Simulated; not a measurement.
# Bi3Te2S: one candidate structure, part 3 of 4

Aim: relax Bi3Te2S from this start, ScCo3B2 type (P6/mmm, No. 191), and see where it ends.

DFT PBE, scalar-relativistic, plane waves, PAW. The steps go on from the part before.

### 4 Relaxing cell and atoms (candidate A)

input.yaml reads:

```yaml
crystal:
  lattice:
    - [6.3361599349, 0.0, 0.0]
    - [-3.1680799675, 5.4872754661, 0.0]
    - [0.0, 0.0, 5.6511521699]
  atoms:
    - { symbol: Bi, position: [0.5, 0.0, 0.5] }
    - { symbol: Bi, position: [0.5, 0.5, 0.5] }
    - { symbol: Bi, position: [0.0, 0.5, 0.5] }
    - { symbol: Te, position: [0.3333333333, 0.6666666667, 0.0] }
    - { symbol: Te, position: [0.6666666667, 0.3333333333, 0.0] }
    - { symbol: S, position: [0.0, 0.0, 0.0] }
basis:
  ecutwfc: 420
kpoints:
  mp_grid: { grid: [6, 6, 8] }
hamiltonian:
  xc: pbe
scf:
  occupations: { method: gaussian, width: 0.1 }
output:
  forces: true
  stress: true
  eigenvalues: true
relax:
  adjacent_minimum: "off"
  f_tol: 0.01
  max_steps: 80
  cell: { stress_tol: 0.05 }
```

Run with:

```bash
$ dft run input.yaml --threads 1 --pin off --max-ram 2560MiB --backend cpu --events-out ev --progress --plain --runs-dir out
```

The log of the run:

```text
Warning: RAYON_NUM_THREADS=1 ignored (pool sized by the plan → 1); use --threads N
Engine: dft, aarch64-unknown-linux-gnu
Pseudopotentials: kind: paw
Pseudopotential: Bi, paw, valence charge 15, recommended cutoff 420 eV (normal), Bi.paw
Pseudopotential: Te, paw, valence charge 16, recommended cutoff 420 eV (normal), Te.paw
Pseudopotential: S, paw, valence charge 6, recommended cutoff 420 eV (normal), S.paw
Functional definition: PBE
  parameter kappa = 0.804
  parameter beta = 0.06672455060314922
  exchange = pbe_x(kappa = kappa, mu = beta*pi^2/3)
  correlation = pbe_c(beta = beta)
Crystal: 6 atoms, lattice volume = 196.481 Å³
Basis set: ecut = 420 eV, 3859 PW (Γ), exchange–correlation on 90×90×80 points (8 copies of the dense FFT grid, shifted against one another)
Bands: 50, of which v1, the nominal top of the filled ones, is band 42 counted from 1 (41 counted from 0)
Symmetry: 24 space group operations
Space group: P6/mmm (ITA 191), of the structure as read, at distance tolerance 5.8e-5 Å
k-points: 35 of 288
Non-local potential: Bi, projectors of the file, l = 0: 2, l = 1: 2, l = 2: 2, l = 3: 2
Non-local potential: Te, projectors of the file, l = 0: 2, l = 1: 2, l = 2: 2, l = 3: 2
Non-local potential: S, projectors of the file, l = 0: 2, l = 1: 2, l = 2: 2
PAW form: soft (Blöchl's): semilocal exchange-correlation on the pseudo side does not see the compensation charge
PAW one-centre angular grid: Bi, 590 points (default); XC on 64 Gauss nodes
PAW one-centre angular grid: Te, 590 points (default); XC on 64 Gauss nodes
PAW one-centre angular grid: S, 110 points (default); XC on 64 Gauss nodes
Initial density: superposition of atomic densities (neutral atoms: chi_scale 0, normalization atom), corrected by the library's trained network
Initial wavefunctions: pseudopotential atomic-orbital guess
Functional: x = pbe(κ = 0.804, μ = 0.2195149727645171), c = pbe(β = 0.06672455060314922)
SCF iter   1: F=—  HF=-52048.454854 eV  |F-HF|=—  |Δ(HF+E_count)|=         —  Δρ=2.10e-3  dr2=2.56e-2  ethr=1.77e-3  ⟨swp⟩=9.5  Hψ=7775  notcnv=0  defer=1
preconditioner: auto → LDOS  [metal: Δε(μ)=0.006 eV  Ē_g=7.680 eV  σ=0.100 eV  W_gap=0.04  n_scr=46 (ndim 8)  ℏωp=15.2 eV  f_vac=0.026  D(μ)=6.78/eV (n_scr^D=46)  β→1.0]
SCF iter   2: F=—  HF=-52048.452440 eV  |F-HF|=—  |Δ(HF+E_count)|=   2.41e-3  Δρ=5.21e-4  dr2=6.13e-4  ethr=3.08e-5  ⟨swp⟩=2.2  Hψ=2591  notcnv=0  defer=13
SCF iter   3: F=—  HF=-52048.452506 eV  |F-HF|=—  |Δ(HF+E_count)|=   6.60e-5  Δρ=2.12e-4  dr2=6.54e-5  ethr=7.38e-7  ⟨swp⟩=2.0  Hψ=2871  notcnv=0  defer=13
SCF iter   4: F=—  HF=-52048.452397 eV  |F-HF|=—  |Δ(HF+E_count)|=   1.09e-4  Δρ=4.21e-5  dr2=4.82e-6  ethr=7.88e-8  ⟨swp⟩=2.0  Hψ=2991  notcnv=0  defer=13
SCF iter   5: F=—  HF=-52048.452398 eV  |F-HF|=—  |Δ(HF+E_count)|=   8.70e-7  Δρ=1.41e-5  dr2=4.47e-7  ethr=5.80e-9  ⟨swp⟩=2.0  Hψ=2799  notcnv=0  defer=13
SCF iter   6: F=-52048.452398 eV  HF=-52048.452398 eV  |F-HF|=4.15e-8  |Δ(HF+E_count)|=   6.40e-8  Δρ=4.39e-6  dr2=6.77e-8  ethr=1.20e-10  ⟨swp⟩=11.1  Hψ=8810  notcnv=0
SCF 1 converged in 6 iterations: F = -52048.452398 eV  dr2 = 6.77e-8
relax step   1: F+E_penalty+E_count = -52048.45239804 eV  Δ(F+E_penalty+E_count) = +0.000e0 eV  max|allowed force component| = 2.217e-18 eV/Å  Δτ_max = 0.0000 Å  P = +0.084 GPa  Ω = 196.481 Å³  (6 SCF iters, dr2 threshold 1.00e-7 eV, accepted)
Crystal: 6 atoms, lattice volume = 196.907 Å³
Basis set: ecut = 420 eV, 3871 PW (Γ), exchange–correlation on 90×90×80 points (8 copies of the dense FFT grid, shifted against one another)
Initial density: handed on by an earlier stage of this run
Initial wavefunctions: those handed on with the density
iter 1 solved again at ethr=1.69e-5 eV; its pass at ethr=3.10e-3 eV (dr2=1.40e-2 eV) is discarded
SCF iter   1: F=—  HF=-52048.490999 eV  |F-HF|=—  |Δ(HF+E_count)|=         —  Δρ=1.63e-3  dr2=1.39e-2  ethr=1.69e-5  ⟨swp⟩=1.3  Hψ=9456  notcnv=0
preconditioner: auto → LDOS  [metal: Δε(μ)=0.008 eV  Ē_g=7.677 eV  σ=0.100 eV  W_gap=0.04  n_scr=46 (ndim 8)  ℏωp=15.2 eV  f_vac=0.025  D(μ)=7.01/eV (n_scr^D=70)  β→1.0]
SCF iter   2: F=—  HF=-52048.488820 eV  |F-HF|=—  |Δ(HF+E_count)|=   2.18e-3  Δρ=6.67e-4  dr2=6.81e-4  ethr=1.68e-5  ⟨swp⟩=2.0  Hψ=2222  notcnv=0
SCF iter   3: F=—  HF=-52048.488715 eV  |F-HF|=—  |Δ(HF+E_count)|=   1.05e-4  Δρ=2.21e-4  dr2=9.72e-5  ethr=8.21e-7  ⟨swp⟩=2.0  Hψ=2414  notcnv=0
SCF iter   4: F=—  HF=-52048.488587 eV  |F-HF|=—  |Δ(HF+E_count)|=   1.28e-4  Δρ=6.23e-5  dr2=1.28e-5  ethr=1.17e-7  ⟨swp⟩=2.0  Hψ=2263  notcnv=0
SCF iter   5: F=-52048.488586 eV  HF=-52048.488586 eV  |F-HF|=6.66e-8  |Δ(HF+E_count)|=   1.37e-6  Δρ=1.27e-5  dr2=3.04e-7  ethr=7.23e-10  ⟨swp⟩=6.3  Hψ=9130  notcnv=0
SCF 2 converged in 5 iterations: F = -52048.488586 eV  dr2 = 3.04e-7
relax step   2: F+E_penalty+E_count = -52048.48858603 eV  Δ(F+E_penalty+E_count) = -3.619e-2 eV  max|allowed force component| = 1.518e-18 eV/Å  Δτ_max = 0.0000 Å  P = +0.052 GPa  Ω = 196.907 Å³  energy of the carried Pulay correction = -5.136e-5 eV  (5 SCF iters, dr2 threshold 6.00e-7 eV, accepted)
Crystal: 6 atoms, lattice volume = 196.789 Å³
Basis set: ecut = 420 eV, 3797 PW (Γ), exchange–correlation on 90×90×80 points (8 copies of the dense FFT grid, shifted against one another)
iter 1 solved again at ethr=1.35e-4 eV; its pass at ethr=3.10e-3 eV (dr2=1.12e-1 eV) is discarded
SCF iter   1: F=—  HF=-52048.583992 eV  |F-HF|=—  |Δ(HF+E_count)|=         —  Δρ=4.89e-3  dr2=1.11e-1  ethr=1.35e-4  ⟨swp⟩=1.2  Hψ=9571  notcnv=0
preconditioner: auto → LDOS  [metal: Δε(μ)=0.020 eV  Ē_g=7.729 eV  σ=0.100 eV  W_gap=0.11  n_scr=44 (ndim 8)  ℏωp=15.2 eV  f_vac=0.028  D(μ)=8.09/eV (n_scr^D=70)  β→1.0]
SCF iter   2: F=—  HF=-52048.567675 eV  |F-HF|=—  |Δ(HF+E_count)|=   1.63e-2  Δρ=2.77e-3  dr2=1.44e-2  ethr=1.34e-4  ⟨swp⟩=2.0  Hψ=2246  notcnv=0
SCF iter   3: F=—  HF=-52048.565347 eV  |F-HF|=—  |Δ(HF+E_count)|=   2.33e-3  Δρ=1.09e-3  dr2=3.29e-3  ethr=1.73e-5  ⟨swp⟩=2.0  Hψ=2247  notcnv=0
SCF iter   4: F=—  HF=-52048.564977 eV  |F-HF|=—  |Δ(HF+E_count)|=   3.71e-4  Δρ=3.86e-4  dr2=5.96e-4  ethr=3.97e-6  ⟨swp⟩=1.0  Hψ=1750  notcnv=0
SCF iter   5: F=—  HF=-52048.564807 eV  |F-HF|=—  |Δ(HF+E_count)|=   1.70e-4  Δρ=1.20e-4  dr2=5.88e-5  ethr=7.18e-7  ⟨swp⟩=1.0  Hψ=1751  notcnv=0
SCF iter   6: F=—  HF=-52048.564800 eV  |F-HF|=—  |Δ(HF+E_count)|=   6.47e-6  Δρ=1.85e-5  dr2=1.57e-6  ethr=7.08e-8  ⟨swp⟩=2.2  Hψ=2521  notcnv=0
SCF iter   7: F=-52048.564800 eV  HF=-52048.564800 eV  |F-HF|=1.51e-8  |Δ(HF+E_count)|=   2.11e-7  Δρ=4.37e-6  dr2=6.85e-8  ethr=7.23e-10  ⟨swp⟩=7.3  Hψ=7706  notcnv=0
SCF 3 converged in 7 iterations: F = -52048.564800 eV  dr2 = 6.85e-8
relax step   3: F+E_penalty+E_count = -52048.56480018 eV  Δ(F+E_penalty+E_count) = -7.621e-2 eV  max|allowed force component| = 6.288e-18 eV/Å  Δτ_max = 0.0000 Å  P = +0.628 GPa  Ω = 196.789 Å³  energy of the carried Pulay correction = +9.047e-6 eV  (7 SCF iters, dr2 threshold 6.00e-7 eV, accepted)
[... from here on, the SCF cycles and remarks between the steps are left out ...]
relax step   4: F+E_penalty+E_count = -52048.58790667 eV  Δ(F+E_penalty+E_count) = -2.311e-2 eV  max|allowed force component| = 3.421e-18 eV/Å  Δτ_max = 0.0000 Å  P = -0.168 GPa  Ω = 205.163 Å³  energy of the carried Pulay correction = -1.232e-3 eV  (7 SCF iters, dr2 threshold 6.00e-7 eV, accepted)
relax step   5: F+E_penalty+E_count = -52048.61101467 eV  Δ(F+E_penalty+E_count) = -2.311e-2 eV  max|allowed force component| = 1.759e-18 eV/Å  Δτ_max = 0.0000 Å  P = +0.417 GPa  Ω = 206.509 Å³  energy of the carried Pulay correction = -1.400e-3 eV  (6 SCF iters, dr2 threshold 4.28e-7 eV, accepted)
relax step   6: F+E_penalty+E_count = -52048.52834998 eV  Δ(F+E_penalty+E_count) = +8.266e-2 eV  max|allowed force component| = 1.688e-18 eV/Å  Δτ_max = 0.0000 Å  P = +0.447 GPa  Ω = 212.879 Å³  energy of the carried Pulay correction = -2.281e-3 eV  (7 SCF iters, dr2 threshold 6.00e-7 eV, rejected (line search))
relax step   7: F+E_penalty+E_count = -52048.58012197 eV  Δ(F+E_penalty+E_count) = +3.089e-2 eV  max|allowed force component| = 3.012e-18 eV/Å  Δτ_max = 0.0000 Å  P = -1.426 GPa  Ω = 217.310 Å³  energy of the carried Pulay correction = -2.957e-3 eV  (10 SCF iters, rejected (line search))
relax step   8: F+E_penalty+E_count = -52048.61758975 eV  Δ(F+E_penalty+E_count) = -6.575e-3 eV  max|allowed force component| = 3.747e-18 eV/Å  Δτ_max = 0.0000 Å  P = +0.240 GPa  Ω = 208.796 Å³  energy of the carried Pulay correction = -1.727e-3 eV  (9 SCF iters, accepted)
relax step   9: F+E_penalty+E_count = -52048.61840727 eV  Δ(F+E_penalty+E_count) = -8.175e-4 eV  max|allowed force component| = 3.469e-18 eV/Å  Δτ_max = 0.0000 Å  P = +0.007 GPa  Ω = 210.163 Å³  energy of the carried Pulay correction = -1.926e-3 eV  (6 SCF iters, dr2 threshold 1.67e-7 eV, accepted)
relax step  10: F+E_penalty+E_count = -52048.62949168 eV  Δ(F+E_penalty+E_count) = -1.108e-2 eV  max|allowed force component| = 3.747e-18 eV/Å  Δτ_max = 0.0000 Å  P = +0.123 GPa  Ω = 210.163 Å³  stress off target by 1.86e-1 GPa  SCF on the basis re-selected at this cell (its energy is not comparable with the rows above)  (9 SCF iters)
relax step  11: F+E_penalty+E_count = -52048.63081958 eV  Δ(F+E_penalty+E_count) = -1.328e-3 eV  max|allowed force component| = 1.699e-18 eV/Å  Δτ_max = 0.0000 Å  P = +0.041 GPa  Ω = 211.285 Å³  energy of the carried Pulay correction = -1.588e-4 eV  (6 SCF iters, dr2 threshold 8.66e-8 eV, accepted)
relax step  12: F+E_penalty+E_count = -52048.63086152 eV  Δ(F+E_penalty+E_count) = -4.194e-5 eV  max|allowed force component| = 3.024e-18 eV/Å  Δτ_max = 0.0000 Å  P = -0.001 GPa  Ω = 211.753 Å³  energy of the carried Pulay correction = -2.257e-4 eV  (6 SCF iters, dr2 threshold 7.79e-9 eV, accepted)
iter 1 solved again at ethr=7.23e-7 eV; its pass at ethr=3.10e-3 eV (dr2=6.00e-4 eV) is discarded
SCF iter   1: F=—  HF=-52048.630509 eV  |F-HF|=—  |Δ(HF+E_count)|=         —  Δρ=9.06e-5  dr2=4.12e-7  ethr=7.23e-7  ⟨swp⟩=3.2  Hψ=12270  notcnv=0
eigensolver tolerance schedule: the retry pair's looser diagonalisation over-reported the residual by 1455.67 of it (diagonalisation noise at 0.51 of the residual, at the tolerance the schedule requests for it); recorded, not acted on — ethr = c·dr2/N_el stays at c = 1.0e-1
preconditioner: auto → LDOS  [metal: Δε(μ)=0.031 eV  Ē_g=7.615 eV  σ=0.100 eV  W_gap=0.17  n_scr=44 (ndim 8)  ℏωp=14.7 eV  f_vac=0.028  D(μ)=8.33/eV (n_scr^D=58)  β→1.0]
SCF iter   2: F=—  HF=-52048.631101 eV  |F-HF|=—  |Δ(HF+E_count)|=   5.92e-4  Δρ=4.41e-6  dr2=2.83e-8  ethr=4.97e-10  ⟨swp⟩=3.6  Hψ=4318  notcnv=0
SCF iter   3: F=—  HF=-52048.631101 eV  |F-HF|=—  |Δ(HF+E_count)|=   1.91e-8  Δρ=1.75e-6  dr2=6.21e-9  ethr=3.41e-11  ⟨swp⟩=2.0  Hψ=3218  notcnv=0
SCF iter   4: F=—  HF=-52048.631101 eV  |F-HF|=—  |Δ(HF+E_count)|=   6.96e-9  Δρ=3.98e-7  dr2=3.80e-10  ethr=7.48e-12  ⟨swp⟩=2.0  Hψ=3181  notcnv=0
SCF iter   5: F=—  HF=-52048.631101 eV  |F-HF|=—  |Δ(HF+E_count)|=  2.62e-10  Δρ=2.82e-7  dr2=2.84e-10  ethr=1.00e-12  ⟨swp⟩=7.3  Hψ=8347  notcnv=0
SCF iter   6: F=-52048.631101 eV  HF=-52048.631101 eV  |F-HF|=7.28e-12  |Δ(HF+E_count)|=  3.64e-11  Δρ=7.02e-8  dr2=2.83e-11  ethr=1.00e-12  ⟨swp⟩=3.9  Hψ=5689  notcnv=0
SCF 13 converged in 6 iterations: F = -52048.631101 eV  dr2 = 2.83e-11
relax step  13: F+E_penalty+E_count = -52048.63110103 eV  Δ(F+E_penalty+E_count) = -2.395e-4 eV  max|allowed force component| = 3.036e-18 eV/Å  Δτ_max = 0.0000 Å  P = -0.002 GPa  Ω = 211.753 Å³  stress off target by 3.80e-3 GPa  SCF on the basis re-selected at this cell (its energy is not comparable with the rows above)  (6 SCF iters)
basis re-selected at this cell: Δ(F+E_penalty+E_count) = -2.395e-4 eV, ΔP = -0.000 GPa vs the last step (what re-selecting the basis moved, of the pressure what is left beyond the Pulay correction that the steps carried, after the strain that the cell walked since its last selection, with what the two solves' SCF thresholds leave and, on support functions, any second-order correction that the steps lacked; it is no measure of the basis error at this ecutwfc). This SCF's stress stands 3.80e-3 GPa from its target on what of the cell is left free (relax.cell.stress_tol is 5.00e-2 GPa) and its largest allowed force component is 3.04e-18 eV/Å (relax.f_tol is 1.00e-2 eV/Å): within both
SCF converged after 6 iterations
Free energy (F): -52048.631101 eV
Harris-Foulkes:  -52048.631101 eV  (|F-HF|=7.28e-12)
Internal energy: -52048.589439 eV  (E = F + TS)
E sigma→0 (E₀):  -52048.610270 eV
Entropy (-TS):   -0.041662 eV (-6.944 meV/atom)
Fermi energy:    7.436705 eV
--- Per-component energies (eV) ---
  E_band       = -987.342786
  E_kinetic    = 1366.700310
  E_local      = -8756.990608  (includes V_loc(G=0)·N_el)
  E_nonlocal   = 1089.522981
  E_hartree    = 3829.348683
  E_xc         = -796.039081
  E_vxc        = -723.282718  (∫ρ·V_xc dr)
  E_paw        = -41913.180539  (= ΣΔE_a)
  E_vpaw       = -1621.988333  (= ΣTr[D̂ρ^β])
  E_aug_tail   = -0.001674  (compensation charges beyond the density's cutoff)
  E_ewald      = -6867.949511
  E_smearing   = -0.041662  (= −TS)
  E_closure    = -0.000000  (closes the sum)
  Σ components = -52048.631101   (vs F -52048.631101, Δ=0.00e0)
--- Forces (eV/Å), atoms counted from 1 ---
  atom   1  Bi    -0.00000000     0.00000000     0.00000000
  atom   2  Bi    -0.00000000    -0.00000000     0.00000000
  atom   3  Bi     0.00000000     0.00000000     0.00000000
  atom   4  Te    -0.00000000    -0.00000000     0.00000000
  atom   5  Te     0.00000000     0.00000000     0.00000000
  atom   6  S      0.00000000     0.00000000     0.00000000
  max |Σ_I F_I| component: 1.81e-20 eV/Å
--- Stress (GPa, compression-positive) ---
       -0.003804      -0.000000       0.000000
       -0.000000      -0.003804       0.000000
        0.000000       0.000000       0.002758
  P = ⅓ Tr σ = -0.0016 GPa (-0.016 kbar)
--- Band table (eV; the first three rows and the last of 35) ---
  k-point 0: bands = ["-29.5373", "-29.5362", "-29.5122", "-29.5122", "-29.5119", "-29.5119", "-29.4328", "-29.4328", "-29.4316", "-29.4316", "-15.7560", "-15.7312", "-15.7242", "-15.7242", "-15.6809", "-15.6809", "-15.6698", "-15.6449", "-15.6449", "-15.6414", "-15.6414", "-15.6330", "-15.6240", "-15.6240", "-15.5823", "-5.9669", "-3.7781", "-3.0034", "-3.0034", "-2.8827", "-1.2400", "2.7803", "3.8503", "3.8503", "4.8089", "5.2151", "6.0238", "6.0238", "7.1277", "7.1277", "7.2054", "7.2054", "7.2545", "7.9465", "7.9465", "9.7321", "10.8944", "11.0703", "11.0703", "12.2161"]
  k-point 1: bands = ["-29.5372", "-29.5362", "-29.5122", "-29.5122", "-29.5119", "-29.5119", "-29.4328", "-29.4328", "-29.4316", "-29.4316", "-15.7559", "-15.7324", "-15.7241", "-15.7241", "-15.6816", "-15.6816", "-15.6689", "-15.6450", "-15.6450", "-15.6407", "-15.6407", "-15.6331", "-15.6239", "-15.6239", "-15.5823", "-5.8704", "-3.7114", "-2.9642", "-2.9642", "-2.8798", "-1.6873", "3.3581", "3.5413", "3.9566", "3.9566", "5.1371", "5.1371", "6.6721", "7.1481", "7.1738", "7.1738", "7.7091", "7.7091", "8.2665", "8.2665", "9.7645", "10.7990", "10.7990", "11.0794", "11.7259"]
  k-point 2: bands = ["-29.5371", "-29.5361", "-29.5123", "-29.5123", "-29.5118", "-29.5118", "-29.4327", "-29.4327", "-29.4316", "-29.4316", "-15.7556", "-15.7353", "-15.7238", "-15.7238", "-15.6831", "-15.6831", "-15.6667", "-15.6453", "-15.6453", "-15.6390", "-15.6390", "-15.6333", "-15.6235", "-15.6235", "-15.5823", "-5.5827", "-3.5357", "-2.8922", "-2.8641", "-2.8641", "-2.5718", "2.3562", "4.1046", "4.1046", "4.2701", "4.2701", "4.6317", "6.9194", "7.0446", "7.0446", "7.3422", "7.3422", "8.4080", "9.7719", "9.7719", "9.8458", "10.3941", "10.3941", "10.5896", "11.6828"]
  k-point 34: bands = ["-29.5364", "-29.5364", "-29.5125", "-29.5121", "-29.5121", "-29.5117", "-29.4331", "-29.4322", "-29.4322", "-29.4312", "-15.7105", "-15.7105", "-15.7072", "-15.7072", "-15.6978", "-15.6798", "-15.6527", "-15.6527", "-15.6521", "-15.6512", "-15.6418", "-15.6418", "-15.6331", "-15.6326", "-15.6326", "-3.9158", "-3.9158", "-3.7356", "-3.7356", "-2.8897", "-2.7601", "3.0961", "3.6490", "3.6490", "4.2976", "4.2976", "5.5402", "6.4960", "7.2127", "7.2127", "7.5812", "7.5812", "7.6787", "8.2044", "9.9639", "9.9639", "10.4164", "10.4164", "10.5330", "13.6670"]
--- Relaxed structure (11 steps of the walk, 9 accepted, 2 SCFs on fresh bases) ---
  F+E_penalty+E_count = -52048.63110103 eV   max|allowed force component| = 3.036e-18 eV/Å   (the final SCF, on the basis selected at the relaxed cell)
  cell:  # Å, volume = 211.7535 Å³
    - [7.127660039623371, 3.247375818983119e-11, 0.0]
    - [-3.5638300198398083, 6.172734663836802, 0.0]
    - [0.0, 0.0, 4.812890544152957]
  atoms:
    - { symbol: Bi, position: [0.5, -4.0389678347315804e-28, 0.49999999999999994] }
    - { symbol: Bi, position: [0.49999999999999994, 0.49999999999999994, 0.49999999999999994] }
    - { symbol: Bi, position: [0.0, 0.49999999999999994, 0.49999999999999994] }
    - { symbol: Te, position: [0.3333333333333333, 0.6666666666666666, 0.0] }
    - { symbol: Te, position: [0.6666666666666667, 0.33333333333333326, 0.0] }
    - { symbol: S, position: [1.652652197535266e-35, 3.379183207668882e-35, 0.0] }
```

Wall time 5.7 min (1 thread of Arm Neoverse V1, shared host); peak memory 0.62 GiB.

Relaxation path:

| step | energy from step 1 (eV/cell) | largest force component (eV/Å) | pressure (GPa) | volume (Å³) |
| --- | --- | --- | --- | --- |
| 1 | 0.0000 | 0.0000 | 0.08 | 196.48 |
| 2 | -0.0362 | 0.0000 | 0.05 | 196.91 |
| 3 | -0.1124 | 0.0000 | 0.63 | 196.79 |
| 4 | -0.1355 | 0.0000 | -0.17 | 205.16 |
| 5 | -0.1586 | 0.0000 | 0.42 | 206.51 |
| 6 | -0.0760 | 0.0000 | 0.45 | 212.88 |
| 7 | -0.1277 | 0.0000 | -1.43 | 217.31 |
| 8 | -0.1652 | 0.0000 | 0.24 | 208.80 |
| 9 | -0.1660 | 0.0000 | 0.01 | 210.16 |
| 10 | -0.1771 | 0.0000 | 0.12 | 210.16 |
| 11 | -0.1784 | 0.0000 | 0.04 | 211.28 |
| 12 | -0.1785 | 0.0000 | 0.00 | 211.75 |
| 13 | -0.1787 | 0.0000 | 0.00 | 211.75 |

Step 1 is the start. Steps 10, 13 each repeat the geometry before them on a plane-wave basis chosen anew, so the energy can jump there without any move. Steps 6, 7 were tried and not accepted.

|  | before | after | change |
| --- | --- | --- | --- |
| a (Å) | 6.336 | 7.128 | +12.5 % |
| b (Å) | 6.336 | 7.128 | +12.5 % |
| c (Å) | 5.651 | 4.813 | -14.8 % |
| volume (Å³/atom) | 32.75 | 35.29 | +7.8 % |
| shortest distance (Å) | 3.168 | 3.166 | -0.1 % |
| space group (0.01 Å) | P6/mmm | P6/mmm | same |

Forces and stress were held to the start's 24 operations: a distortion of lower symmetry was not tested.

[end of part 3 of 4]
